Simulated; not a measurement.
# RbCdCl3: the cost of one run

Program: an electronic-structure code. Level of theory: DFT PBE, scalar-relativistic, plane waves, PAW. These are calculated values, not measurements.

### 1 Starting point

It takes space group Pm-3m (No. 221, cubic). The conventional cell has a = 5.520 Å, b = 5.520 Å, c = 5.520 Å, α = 90.00°, β = 90.00°, γ = 90.00°. Around Rb (site symmetry m-3m) lie 12 Cl at 3.90 Å. Cd (site symmetry m-3m) has 6 Cl at 2.76 Å as nearest neighbours. Around Cl (site symmetry 4/mmm) lie 2 Cd at 2.76 Å and 4 Rb at 3.90 Å.

As a file:

```cif
data_structure
_symmetry_space_group_name_H-M 'Pm-3m'
_symmetry_Int_Tables_number 221
_cell_length_a 5.5200
_cell_length_b 5.5200
_cell_length_c 5.5200
_cell_angle_alpha 90.000
_cell_angle_beta 90.000
_cell_angle_gamma 90.000
_cell_volume 168.20
loop_
_atom_site_label
_atom_site_type_symbol
_atom_site_symmetry_multiplicity
_atom_site_Wyckoff_symbol
_atom_site_fract_x
_atom_site_fract_y
_atom_site_fract_z
_atom_site_occupancy
Rb1 Rb 1 a 0.00000 0.00000 0.00000 1
Cd1 Cd 1 b 0.50000 0.50000 0.50000 1
Cl1 Cl 3 c 0.50000 0.50000 0.00000 1
```

The cell was made up by rule, so the compound may not exist in this form.

This is a trial structure, the perovskite prototype, and another one may lie lower.

### 2 Coarse point 1 of the search for the rest volume

File input.yaml:

```yaml
crystal:
  lattice:
    - [5.52, 0.0, 0.0]
    - [0.0, 5.52, 0.0]
    - [0.0, 0.0, 5.52]
  atoms:
    - { symbol: Rb, position: [0.0, 0.0, 0.0] }
    - { symbol: Cd, position: [0.5, 0.5, 0.5] }
    - { symbol: Cl, position: [0.5, 0.5, 0.0] }
    - { symbol: Cl, position: [0.5, 0.0, 0.5] }
    - { symbol: Cl, position: [0.0, 0.5, 0.5] }
basis:
  ecutwfc: 420
kpoints:
  mp_grid: { grid: [4, 4, 4] }
hamiltonian:
  xc: pbe
scf:
  occupations: { method: gaussian, width: 0.05 }
output:
  forces: true
  stress: true
  eigenvalues: true
```

Run with:

```console
> dft run input.yaml --threads 1 --pin off --max-ram 1228MiB --backend cpu --events-out ev --progress --plain --runs-dir out
```

Q: Estimate wall time and peak memory on 1 thread of Intel Xeon 6975P-C (Granite Rapids), shared host.

About 1.8 s, with a peak of 0.49 GiB.
